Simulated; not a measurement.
# Mg3ZnTe: what a guessed cell relaxes into, part 2 of 2

Aim: relax a trial structure of Mg3ZnTe and see where it ends.

DFT PBE, scalar-relativistic, plane waves, PAW.

## 4. Relaxation on the finer mesh

The end of the coarse run is made exact in the group found at a tolerance of 0.06 Å and reduced to its primitive cell.

The input, input.yaml:

```yaml
crystal:
  lattice:
    - [5.4861145344, 0.0, 0.0]
    - [0.0, 5.4861145344, 0.0]
    - [0.0, 0.0, 5.4861145344]
  atoms:
    - { symbol: Mg, position: [0.5, 0.0, 0.0] }
    - { symbol: Mg, position: [0.0, 0.5, 0.0] }
    - { symbol: Mg, position: [0.0, 0.0, 0.5] }
    - { symbol: Zn, position: [0.5, 0.5, 0.5] }
    - { symbol: Te, position: [0.0, 0.0, 0.0] }
basis:
  ecutwfc: 420
kpoints:
  mp_grid: { grid: [8, 8, 8] }
hamiltonian:
  xc: pbe
scf:
  occupations: { method: gaussian, width: 0.1 }
output:
  forces: true
  stress: true
  eigenvalues: true
  write_density: true
  write_potential: true
  elf: true
  volumetric_format: npy
relax:
  adjacent_minimum: "off"
  f_tol: 0.01
  max_steps: 80
  cell: { stress_tol: 0.05 }
```

On the command line:

```bash
$ dft run input.yaml --threads 1 --pin off --max-ram 2560MiB --backend cpu --events-out ev --progress --plain --runs-dir out
```

Standard output:

```text
Warning: RAYON_NUM_THREADS=1 ignored (pool sized by the plan → 1); use --threads N
Engine: dft, aarch64-unknown-linux-gnu
Pseudopotentials: kind: paw
Pseudopotential: Mg, paw, valence charge 10, recommended cutoff 420 eV (normal), Mg.paw
Pseudopotential: Zn, paw, valence charge 12, recommended cutoff 420 eV (normal), Zn.paw
Pseudopotential: Te, paw, valence charge 16, recommended cutoff 420 eV (normal), Te.paw
Functional definition: PBE
  parameter kappa = 0.804
  parameter beta = 0.06672455060314922
  exchange = pbe_x(kappa = kappa, mu = beta*pi^2/3)
  correlation = pbe_c(beta = beta)
Crystal: 5 atoms, lattice volume = 165.118 Å³
Basis set: ecut = 420 eV, 3239 PW (Γ), exchange–correlation on 80×80×80 points (8 copies of the dense FFT grid, shifted against one another)
Bands: 35, of which v1, the nominal top of the filled ones, is band 29 counted from 1 (28 counted from 0)
Symmetry: 48 space group operations
Space group: Pm-3m (ITA 221), of the structure as read, at distance tolerance 5.5e-5 Å
k-points: 35 of 512
Non-local potential: Mg, projectors of the file, l = 0: 3, l = 1: 2, l = 2: 1
Non-local potential: Zn, projectors of the file, l = 0: 2, l = 1: 2, l = 2: 3, l = 3: 1
Non-local potential: Te, projectors of the file, l = 0: 2, l = 1: 2, l = 2: 2, l = 3: 2
PAW form: soft (Blöchl's): semilocal exchange-correlation on the pseudo side does not see the compensation charge
PAW one-centre angular grid: Mg, 110 points (default); XC on 64 Gauss nodes
PAW one-centre angular grid: Zn, 590 points (default); XC on 64 Gauss nodes
PAW one-centre angular grid: Te, 590 points (default); XC on 64 Gauss nodes
Initial density: superposition of atomic densities (neutral atoms: chi_scale 0, normalization atom), corrected by the library's trained network
Initial wavefunctions: pseudopotential atomic-orbital guess
Functional: x = pbe(κ = 0.804, μ = 0.2195149727645171), c = pbe(β = 0.06672455060314922)
SCF iter   1: F=—  HF=-16068.237034 eV  |F-HF|=—  |Δ(HF+E_count)|=         —  Δρ=2.27e-3  dr2=3.45e-2  ethr=1.77e-3  ⟨swp⟩=8.1  Hψ=6229  notcnv=0  defer=1
preconditioner: auto → Kerker (q_TF=auto, 2.292 Å⁻¹)  [metal: Δε(μ)=0.006 eV  Ē_g=7.396 eV  σ=0.100 eV  W_gap=0.03  n_scr=32 (ndim 8)  ℏωp=14.2 eV  f_vac=0.000  D(μ)=3.18/eV (n_scr^D=18)]
SCF iter   2: F=—  HF=-16068.232893 eV  |F-HF|=—  |Δ(HF+E_count)|=   4.14e-3  Δρ=1.42e-3  dr2=1.48e-2  ethr=5.94e-5  ⟨swp⟩=1.3  Hψ=1575  notcnv=0  defer=1
SCF iter   3: F=—  HF=-16068.232189 eV  |F-HF|=—  |Δ(HF+E_count)|=   7.03e-4  Δρ=1.78e-3  dr2=5.22e-3  ethr=2.56e-5  ⟨swp⟩=2.0  Hψ=1577  notcnv=0  defer=8
SCF iter   4: F=—  HF=-16068.229986 eV  |F-HF|=—  |Δ(HF+E_count)|=   2.20e-3  Δρ=3.71e-4  dr2=5.01e-4  ethr=9.00e-6  ⟨swp⟩=2.0  Hψ=1578  notcnv=0  defer=1
SCF iter   5: F=—  HF=-16068.229980 eV  |F-HF|=—  |Δ(HF+E_count)|=   6.07e-6  Δρ=1.42e-4  dr2=5.46e-5  ethr=8.63e-7  ⟨swp⟩=1.6  Hψ=1510  notcnv=0  defer=11
SCF iter   6: F=—  HF=-16068.229937 eV  |F-HF|=—  |Δ(HF+E_count)|=   4.32e-5  Δρ=4.44e-5  dr2=2.69e-6  ethr=9.41e-8  ⟨swp⟩=2.0  Hψ=1735  notcnv=0  defer=12
SCF iter   7: F=—  HF=-16068.229937 eV  |F-HF|=—  |Δ(HF+E_count)|=   4.41e-7  Δρ=1.49e-5  dr2=4.66e-7  ethr=4.64e-9  ⟨swp⟩=2.3  Hψ=2011  notcnv=0  defer=12
SCF iter   8: F=-16068.229937 eV  HF=-16068.229937 eV  |F-HF|=7.57e-9  |Δ(HF+E_count)|=   2.11e-8  Δρ=4.70e-6  dr2=4.11e-8  ethr=1.72e-10  ⟨swp⟩=14.3  Hψ=9596  notcnv=0
SCF 1 converged in 8 iterations: F = -16068.229937 eV  dr2 = 4.11e-8
relax step   1: F+E_penalty+E_count = -16068.22993732 eV  Δ(F+E_penalty+E_count) = +0.000e0 eV  max|allowed force component| = 3.644e-28 eV/Å  Δτ_max = 0.0000 Å  P = +0.315 GPa  Ω = 165.118 Å³  (8 SCF iters, dr2 threshold 1.00e-7 eV, accepted)
Crystal: 5 atoms, lattice volume = 166.420 Å³
Initial density: handed on by an earlier stage of this run
Initial wavefunctions: those handed on with the density
iter 1 solved again at ethr=2.22e-7 eV; its pass at ethr=3.10e-3 eV (dr2=1.29e-4 eV) is discarded
SCF iter   1: F=—  HF=-16068.231888 eV  |F-HF|=—  |Δ(HF+E_count)|=         —  Δρ=1.56e-4  dr2=8.67e-5  ethr=2.22e-7  ⟨swp⟩=3.0  Hψ=6320  notcnv=0
preconditioner: auto → Kerker (q_TF=auto, 2.289 Å⁻¹)  [metal: Δε(μ)=0.047 eV  Ē_g=7.349 eV  σ=0.100 eV  W_gap=0.26  n_scr=32 (ndim 8)  ℏωp=14.1 eV  f_vac=0.000  D(μ)=3.06/eV (n_scr^D=18)]
SCF iter   2: F=—  HF=-16068.231841 eV  |F-HF|=—  |Δ(HF+E_count)|=   4.64e-5  Δρ=1.04e-4  dr2=4.06e-5  ethr=1.49e-7  ⟨swp⟩=2.6  Hψ=1600  notcnv=0
SCF iter   3: F=—  HF=-16068.231843 eV  |F-HF|=—  |Δ(HF+E_count)|=   1.66e-6  Δρ=7.17e-5  dr2=1.20e-5  ethr=6.99e-8  ⟨swp⟩=2.0  Hψ=1590  notcnv=0
SCF iter   4: F=—  HF=-16068.231840 eV  |F-HF|=—  |Δ(HF+E_count)|=   2.96e-6  Δρ=3.35e-5  dr2=3.55e-6  ethr=2.07e-8  ⟨swp⟩=2.0  Hψ=1562  notcnv=0
SCF iter   5: F=—  HF=-16068.231840 eV  |F-HF|=—  |Δ(HF+E_count)|=   6.07e-7  Δρ=1.08e-5  dr2=4.24e-7  ethr=6.13e-9  ⟨swp⟩=2.0  Hψ=1615  notcnv=0
SCF iter   6: F=-16068.231839 eV  HF=-16068.231839 eV  |F-HF|=1.20e-10  |Δ(HF+E_count)|=   8.59e-8  Δρ=2.03e-6  dr2=1.18e-8  ethr=4.28e-10  ⟨swp⟩=10.3  Hψ=8623  notcnv=0
SCF 2 converged in 6 iterations: F = -16068.231839 eV  dr2 = 1.18e-8
relax step   2: F+E_penalty+E_count = -16068.23183945 eV  Δ(F+E_penalty+E_count) = -1.902e-3 eV  max|allowed force component| = 1.150e-28 eV/Å  Δτ_max = 0.0000 Å  P = +0.181 GPa  Ω = 166.420 Å³  energy of the carried Pulay correction = -1.099e-4 eV  (6 SCF iters, dr2 threshold 2.48e-7 eV, accepted)
Crystal: 5 atoms, lattice volume = 168.209 Å³
Basis set: ecut = 420 eV, 3287 PW (Γ), exchange–correlation on 80×80×80 points (8 copies of the dense FFT grid, shifted against one another)
iter 1 solved again at ethr=2.92e-7 eV; its pass at ethr=3.10e-3 eV (dr2=1.69e-4 eV) is discarded
SCF iter   1: F=—  HF=-16068.232783 eV  |F-HF|=—  |Δ(HF+E_count)|=         —  Δρ=2.13e-4  dr2=1.63e-4  ethr=2.92e-7  ⟨swp⟩=3.0  Hψ=6391  notcnv=0
preconditioner: auto → Kerker (q_TF=auto, 2.285 Å⁻¹)  [metal: Δε(μ)=0.029 eV  Ē_g=7.323 eV  σ=0.100 eV  W_gap=0.16  n_scr=32 (ndim 8)  ℏωp=14.0 eV  f_vac=0.000  D(μ)=3.10/eV (n_scr^D=18)]
SCF iter   2: F=—  HF=-16068.232765 eV  |F-HF|=—  |Δ(HF+E_count)|=   1.77e-5  Δρ=1.42e-4  dr2=7.53e-5  ethr=2.81e-7  ⟨swp⟩=2.6  Hψ=1581  notcnv=0
SCF iter   3: F=—  HF=-16068.232735 eV  |F-HF|=—  |Δ(HF+E_count)|=   3.03e-5  Δρ=9.95e-5  dr2=2.32e-5  ethr=1.30e-7  ⟨swp⟩=2.0  Hψ=1584  notcnv=0
SCF iter   4: F=—  HF=-16068.232729 eV  |F-HF|=—  |Δ(HF+E_count)|=   5.67e-6  Δρ=4.56e-5  dr2=6.85e-6  ethr=4.00e-8  ⟨swp⟩=2.0  Hψ=1562  notcnv=0
SCF iter   5: F=—  HF=-16068.232728 eV  |F-HF|=—  |Δ(HF+E_count)|=   1.07e-6  Δρ=1.51e-5  dr2=8.40e-7  ethr=1.18e-8  ⟨swp⟩=2.0  Hψ=1615  notcnv=0
SCF iter   6: F=-16068.232728 eV  HF=-16068.232728 eV  |F-HF|=2.87e-9  |Δ(HF+E_count)|=   1.73e-7  Δρ=2.82e-6  dr2=2.43e-8  ethr=1.41e-10  ⟨swp⟩=7.5  Hψ=8492  notcnv=0
SCF 3 converged in 6 iterations: F = -16068.232728 eV  dr2 = 2.43e-8
relax step   3: F+E_penalty+E_count = -16068.23272777 eV  Δ(F+E_penalty+E_count) = -8.883e-4 eV  max|allowed force component| = 5.738e-29 eV/Å  Δτ_max = 0.0000 Å  P = +0.007 GPa  Ω = 168.209 Å³  energy of the carried Pulay correction = -2.594e-4 eV  (6 SCF iters, dr2 threshold 8.19e-8 eV, accepted)
Initial wavefunctions: pseudopotential atomic-orbital guess (no wavefunctions were taken with the density)
iter 1 solved again at ethr=1.21e-7 eV; its pass at ethr=3.10e-3 eV (dr2=7.03e-5 eV) is discarded
SCF iter   1: F=—  HF=-16068.232432 eV  |F-HF|=—  |Δ(HF+E_count)|=         —  Δρ=1.54e-4  dr2=9.25e-7  ethr=1.21e-7  ⟨swp⟩=3.6  Hψ=9278  notcnv=0
preconditioner: auto → Kerker (q_TF=auto, 2.285 Å⁻¹)  [metal: Δε(μ)=0.027 eV  Ē_g=7.320 eV  σ=0.100 eV  W_gap=0.15  n_scr=32 (ndim 8)  ℏωp=14.0 eV  f_vac=0.000  D(μ)=3.11/eV (n_scr^D=18)]
SCF iter   2: F=—  HF=-16068.232841 eV  |F-HF|=—  |Δ(HF+E_count)|=   4.09e-4  Δρ=7.97e-5  dr2=4.97e-7  ethr=1.60e-9  ⟨swp⟩=2.0  Hψ=1932  notcnv=0
SCF iter   3: F=—  HF=-16068.232974 eV  |F-HF|=—  |Δ(HF+E_count)|=   1.33e-4  Δρ=2.55e-5  dr2=2.87e-8  ethr=8.57e-10  ⟨swp⟩=2.0  Hψ=1553  notcnv=0
SCF iter   4: F=—  HF=-16068.232990 eV  |F-HF|=—  |Δ(HF+E_count)|=   1.59e-5  Δρ=1.79e-6  dr2=2.26e-9  ethr=4.94e-11  ⟨swp⟩=2.0  Hψ=1614  notcnv=0
SCF iter   5: F=—  HF=-16068.232990 eV  |F-HF|=—  |Δ(HF+E_count)|=   5.28e-8  Δρ=5.53e-7  dr2=4.38e-10  ethr=3.89e-12  ⟨swp⟩=2.0  Hψ=1818  notcnv=0
SCF iter   6: F=—  HF=-16068.232990 eV  |F-HF|=—  |Δ(HF+E_count)|=   1.23e-9  Δρ=2.57e-7  dr2=1.42e-10  ethr=1.00e-12  ⟨swp⟩=2.0  Hψ=1610  notcnv=0
SCF iter   7: F=-16068.232990 eV  HF=-16068.232990 eV  |F-HF|=9.09e-12  |Δ(HF+E_count)|=  3.57e-10  Δρ=8.35e-8  dr2=1.67e-11  ethr=1.00e-12  ⟨swp⟩=6.4  Hψ=5742  notcnv=0
SCF 4 converged in 7 iterations: F = -16068.232990 eV  dr2 = 1.67e-11
relax step   4: F+E_penalty+E_count = -16068.23299012 eV  Δ(F+E_penalty+E_count) = -2.623e-4 eV  max|allowed force component| = 6.879e-29 eV/Å  Δτ_max = 0.0000 Å  P = +0.006 GPa  Ω = 168.209 Å³  stress off target by 6.37e-3 GPa  SCF on the basis re-selected at this cell (its energy is not comparable with the rows above)  (7 SCF iters)
basis re-selected at this cell: Δ(F+E_penalty+E_count) = -2.623e-4 eV, ΔP = -0.000 GPa vs the last step (what re-selecting the basis moved, of the pressure what is left beyond the Pulay correction that the steps carried, after the strain that the cell walked since its last selection, with what the two solves' SCF thresholds leave and, on support functions, any second-order correction that the steps lacked; it is no measure of the basis error at this ecutwfc). This SCF's stress stands 6.37e-3 GPa from its target on what of the cell is left free (relax.cell.stress_tol is 5.00e-2 GPa) and its largest allowed force component is 6.88e-29 eV/Å (relax.f_tol is 1.00e-2 eV/Å): within both
SCF converged after 7 iterations
Free energy (F): -16068.232990 eV
Harris-Foulkes:  -16068.232990 eV  (|F-HF|=9.09e-12)
Internal energy: -16068.217426 eV  (E = F + TS)
E sigma→0 (E₀):  -16068.225208 eV
Entropy (-TS):   -0.015564 eV (-3.113 meV/atom)
Fermi energy:    4.580424 eV
--- Per-component energies (eV) ---
  E_band       = -1501.474729
  E_kinetic    = 532.347640
  E_local      = -9230.913553  (includes V_loc(G=0)·N_el)
  E_nonlocal   = 592.010672
  E_hartree    = 3865.617096
  E_xc         = -342.507934
  E_vxc        = -260.239468  (∫ρ·V_xc dr)
  E_paw        = -7369.654827  (= ΣΔE_a)
  E_vpaw       = -865.913645  (= ΣTr[D̂ρ^β])
  E_aug_tail   = -0.000548  (compensation charges beyond the density's cutoff)
  E_ewald      = -4115.115972
  E_smearing   = -0.015564  (= −TS)
  E_closure    = 0.000000  (closes the sum)
  Σ components = -16068.232990   (vs F -16068.232990, Δ=0.00e0)
--- Forces (eV/Å), atoms counted from 1 ---
  atom   1  Mg    -0.00000000     0.00000000     0.00000000
  atom   2  Mg     0.00000000    -0.00000000     0.00000000
  atom   3  Mg     0.00000000    -0.00000000     0.00000000
  atom   4  Zn    -0.00000000     0.00000000     0.00000000
  atom   5  Te    -0.00000000    -0.00000000    -0.00000000
  max |Σ_I F_I| component: 1.19e-28 eV/Å
--- Stress (GPa, compression-positive) ---
        0.006370      -0.000000      -0.000000
       -0.000000       0.006370      -0.000000
       -0.000000      -0.000000       0.006370
  P = ⅓ Tr σ = 0.0064 GPa (0.064 kbar)
--- Band table (eV; the first three rows and the last of 35) ---
  k-point 0: bands = ["-72.6432", "-72.6431", "-72.6431", "-39.4023", "-39.4023", "-39.4023", "-39.4020", "-39.4020", "-39.4020", "-39.3967", "-39.3967", "-39.3967", "-33.4344", "-33.4344", "-33.4126", "-33.4126", "-33.4126", "-8.2962", "-2.1467", "-2.1467", "-2.1437", "-2.1437", "-2.1437", "-0.0114", "-0.0114", "-0.0114", "0.4221", "3.7843", "3.7843", "5.2345", "6.1123", "6.1123", "6.1123", "8.1552", "8.1552"]
  k-point 1: bands = ["-72.6432", "-72.6431", "-72.6431", "-39.4023", "-39.4023", "-39.4023", "-39.4020", "-39.4020", "-39.4020", "-39.3968", "-39.3967", "-39.3967", "-33.4344", "-33.4342", "-33.4126", "-33.4126", "-33.4126", "-8.2863", "-2.1465", "-2.1459", "-2.1445", "-2.1445", "-2.1437", "-0.3489", "0.0041", "0.0041", "0.7207", "3.8328", "3.9005", "4.8724", "5.9645", "5.9645", "6.6363", "7.7783", "7.7783"]
  k-point 2: bands = ["-72.6432", "-72.6431", "-72.6431", "-39.4023", "-39.4023", "-39.4023", "-39.4020", "-39.4020", "-39.4020", "-39.3971", "-39.3967", "-39.3967", "-33.4344", "-33.4337", "-33.4126", "-33.4126", "-33.4126", "-8.2620", "-2.1464", "-2.1464", "-2.1460", "-2.1444", "-2.1435", "-0.7896", "0.0425", "0.0425", "1.1320", "3.5409", "3.9645", "5.2346", "5.6254", "5.6254", "7.1778", "7.3659", "7.7014"]
  k-point 34: bands = ["-72.6431", "-72.6431", "-72.6431", "-39.4028", "-39.4028", "-39.4028", "-39.4014", "-39.4014", "-39.4014", "-39.3988", "-39.3969", "-39.3969", "-33.4325", "-33.4325", "-33.4125", "-33.4125", "-33.4125", "-8.0960", "-2.1619", "-2.1619", "-2.1619", "-2.1345", "-2.1345", "-0.7153", "-0.7153", "-0.7153", "1.8629", "3.3699", "3.3699", "3.3699", "6.9986", "6.9986", "6.9986", "8.6083", "8.6083"]
--- Relaxed structure (3 steps of the walk, 3 accepted, 1 SCFs on fresh bases) ---
  F+E_penalty+E_count = -16068.23299012 eV   max|allowed force component| = 6.879e-29 eV/Å   (the final SCF, on the basis selected at the relaxed cell)
  cell:  # Å, volume = 168.2086 Å³
    - [5.520131504430724, -5.376554428081033e-34, 9.629649721936178e-35]
    - [-5.376554428081033e-34, 5.520131504430724, 0.0]
    - [9.629649721936178e-35, 0.0, 5.520131504430724]
  atoms:
    - { symbol: Mg, position: [0.49999999999999994, 2.4061919862821717e-35, 4.4613286064150674e-36] }
    - { symbol: Mg, position: [-1.7991587492866838e-35, 0.49999999999999994, 8.118155332915012e-36] }
    - { symbol: Mg, position: [-2.530524094576828e-35, -1.1043616714557704e-35, 0.49999999999999994] }
    - { symbol: Zn, position: [0.49999999999999994, 0.49999999999999994, 0.49999999999999994] }
    - { symbol: Te, position: [2.0770775807521683e-35, -3.72996326104697e-36, -1.0165978299329268e-35] }
```

Wall time 41 s (1 thread of Arm Neoverse V2, shared host); peak memory 0.5 GiB.

The steps of the relaxation:

| step | E - E(step 1) (eV/cell) | largest force component (eV/Å) | pressure (GPa) | volume (Å³) |
| --- | --- | --- | --- | --- |
| 1 | 0.0000 | 0.0000 | 0.32 | 165.12 |
| 2 | -0.0019 | 0.0000 | 0.18 | 166.42 |
| 3 | -0.0028 | 0.0000 | 0.01 | 168.21 |
| 4 | -0.0031 | 0.0000 | 0.01 | 168.21 |

Step 1 is the start. Step 4 repeats the geometry before it on a plane-wave basis chosen anew for that cell, so its energy need not be comparable with the rows above.

|  | before | after | change |
| --- | --- | --- | --- |
| a (Å) | 5.486 | 5.520 | +0.6 % |
| b (Å) | 5.486 | 5.520 | +0.6 % |
| c (Å) | 5.486 | 5.520 | +0.6 % |
| volume (Å³/atom) | 33.02 | 33.64 | +1.9 % |
| shortest distance (Å) | 2.743 | 2.760 | +0.6 % |
| space group (0.01 Å) | Pm-3m | Pm-3m | same |

The run keeps the 48 symmetry operations of the start, so it could not have lowered the symmetry.

Density in a lattice plane of the grid's cell (edges 5.52 and 5.52 Å, at 0.000 of the third edge), which holds Mg and Te.

Ten even steps from ' ' (0.02 e/Å³) to '@' (31.44 e/Å³):
```
==--..              ..--++--..              ..--
....                    ..                    ..
                                                
                                                
                                                
                                                
                                                
..                                              
++--..                                      ..--
@@**::                                      ::**
++--..                                      ..--
..                                              
                                                
                                                
                                                
                                                
                                                
....                    ..                    ..
==--..              ..--++--..              ..--
++==::              ::**@@**::              ::==
```
Columns run along the first of these edges and rows up along the second, over one cell in 24 and 20 even steps from the bottom left corner. Atoms in the plane (fractional): Mg at (0.50, 0.00), Mg at (1.00, 0.50), Te at (0.00, 1.00).

ELF in the same plane.

Values, 12 rows by 12 columns:
```
0.10 0.29 0.57 0.69 0.15 0.29 0.41 0.29 0.15 0.69 0.57 0.29
0.53 0.57 0.63 0.50 0.27 0.06 0.07 0.06 0.27 0.50 0.63 0.57
0.75 0.69 0.50 0.28 0.25 0.32 0.33 0.32 0.25 0.28 0.50 0.69
0.12 0.15 0.27 0.25 0.24 0.31 0.37 0.31 0.24 0.25 0.27 0.15
0.40 0.29 0.06 0.32 0.31 0.30 0.31 0.30 0.31 0.32 0.06 0.29
0.18 0.41 0.07 0.33 0.37 0.31 0.30 0.31 0.37 0.33 0.07 0.41
0.40 0.29 0.06 0.32 0.31 0.30 0.31 0.30 0.31 0.32 0.06 0.29
0.12 0.15 0.27 0.25 0.24 0.31 0.37 0.31 0.24 0.25 0.27 0.15
0.75 0.69 0.50 0.28 0.25 0.32 0.33 0.32 0.25 0.28 0.50 0.69
0.53 0.57 0.63 0.50 0.27 0.06 0.07 0.06 0.27 0.50 0.63 0.57
0.10 0.29 0.57 0.69 0.15 0.29 0.41 0.29 0.15 0.69 0.57 0.29
0.34 0.10 0.53 0.75 0.12 0.40 0.18 0.40 0.12 0.75 0.53 0.10
```
Columns run along the first of these edges and rows up along the second, over one cell in 12 and 12 even steps from the bottom left corner. Atoms in the plane (fractional): Mg at (0.50, 0.00), Mg at (1.00, 0.50), Te at (0.00, 1.00).

Both are smooth fields of the valence electrons: close to the nuclei they are not physical.

The highest ELF values outside the cores: 0.75 on the Te–Mg line, 1.4 Å from Te.

## 5. Changed: mp_grid.grid [3, 3, 3]

The input, input.yaml:

```yaml
crystal:
  lattice:
    - [5.5201315044, 0.0, 0.0]
    - [0.0, 5.5201315044, 0.0]
    - [0.0, 0.0, 5.5201315044]
  atoms:
    - { symbol: Mg, position: [0.5, 0.0, 0.0] }
    - { symbol: Mg, position: [0.0, 0.5, 0.0] }
    - { symbol: Mg, position: [0.0, 0.0, 0.5] }
    - { symbol: Zn, position: [0.5, 0.5, 0.5] }
    - { symbol: Te, position: [0.0, 0.0, 0.0] }
basis:
  ecutwfc: 420
kpoints:
  mp_grid: { grid: [3, 3, 3] }
hamiltonian:
  xc: pbe
scf:
  occupations: { method: gaussian, width: 0.1 }
output:
  forces: true
  eigenvalues: true
  stress: true
```

On the command line:

```bash
$ dft run input.yaml --threads 1 --pin off --max-ram 2560MiB --backend cpu --events-out ev --progress --plain --runs-dir out
```

Standard output (excerpt; [...] marks lines left out):

```text
Warning: RAYON_NUM_THREADS=1 ignored (pool sized by the plan → 1); use --threads N
[...]
[... 5 set-up lines as earlier in the session ...]
[...]
Crystal: 5 atoms, lattice volume = 168.209 Å³
Basis set: ecut = 420 eV, 3287 PW (Γ), exchange–correlation on 80×80×80 points (8 copies of the dense FFT grid, shifted against one another)
Bands: 35, of which v1, the nominal top of the filled ones, is band 29 counted from 1 (28 counted from 0)
[... 2 set-up lines as earlier in the session ...]
k-points: 4 of 27
[...]
SCF iter   1: F=—  HF=-16068.386083 eV  |F-HF|=—  |Δ(HF+E_count)|=         —  Δρ=2.83e-3  dr2=7.50e-2  ethr=1.77e-3  ⟨swp⟩=8.0  Hψ=716  notcnv=0
[...]
SCF iter   8: F=-16068.367400 eV  HF=-16068.367400 eV  |F-HF|=2.66e-9  |Δ(HF+E_count)|=   8.11e-9  Δρ=1.81e-6  dr2=4.55e-9  ethr=1.72e-10  ⟨swp⟩=7.8  Hψ=562  notcnv=0
[...]
SCF converged after 8 iterations
Free energy (F): -16068.367400 eV
[...]
E sigma→0 (E₀):  -16068.354635 eV
Entropy (-TS):   -0.025528 eV (-5.106 meV/atom)
Fermi energy:    4.707497 eV
[...]
--- Forces (eV/Å), atoms counted from 1 ---
  atom   1  Mg    -0.00000000    -0.00000000     0.00000000
  atom   2  Mg     0.00000000     0.00000000    -0.00000000
  atom   3  Mg     0.00000000     0.00000000     0.00000000
  atom   4  Zn     0.00000000     0.00000000     0.00000000
  atom   5  Te    -0.00000000     0.00000000     0.00000000
[...]
--- Stress (GPa, compression-positive) ---
       -0.164305       0.000000       0.000000
       -0.000000      -0.164305       0.000000
        0.000000       0.000000      -0.164305
  P = ⅓ Tr σ = -0.1643 GPa (-1.643 kbar)
--- Band table (eV) ---
[...]
```

It took 1.6 s on 1 thread of Arm Neoverse V2, shared host; peak memory 0.36 GiB.

```tsv
run	ending	energy change	pressure (GPa)	gap (eV)	force (eV/Å)	cycles	time
step 4	converged	0	0.0	0.00	0.00	-	41 s
variant	converged	-26.9 meV/atom	-0.2	0.00	0.00	8	1.6 s
```

Changing the k-point mesh moves the energy by -26.9 meV/atom. The energy is not variational in the mesh, so the sign tells nothing. These settings are too coarse to quote as the system's properties.

## 6. Outcome

This closing draws on all 2 parts. Changes of volume or cell count from the first structure of part 1.

| quantity | value |
| --- | --- |
| symmetry at the end (tolerance 0.05 Å) | space group Pm-3m (No. 221) |
| conventional cell | a = 5.520 Å, b = 5.520 Å, c = 5.520 Å, α = 90.00°, β = 90.00°, γ = 90.00° |
| volume | 33.64 Å³/atom |
| energy over the elements | +0.43 eV/atom |
| gap on the mesh | none (metal) |

The space group Pm-3m (No. 221) is kept, and the volume per atom grows by 107.3 % from the first guess. With a positive formation energy it can't be a ground state. No finished test with a distortion of lower symmetry is shown, so the end may be a saddle point. The runs treat Te without spin-orbit coupling.
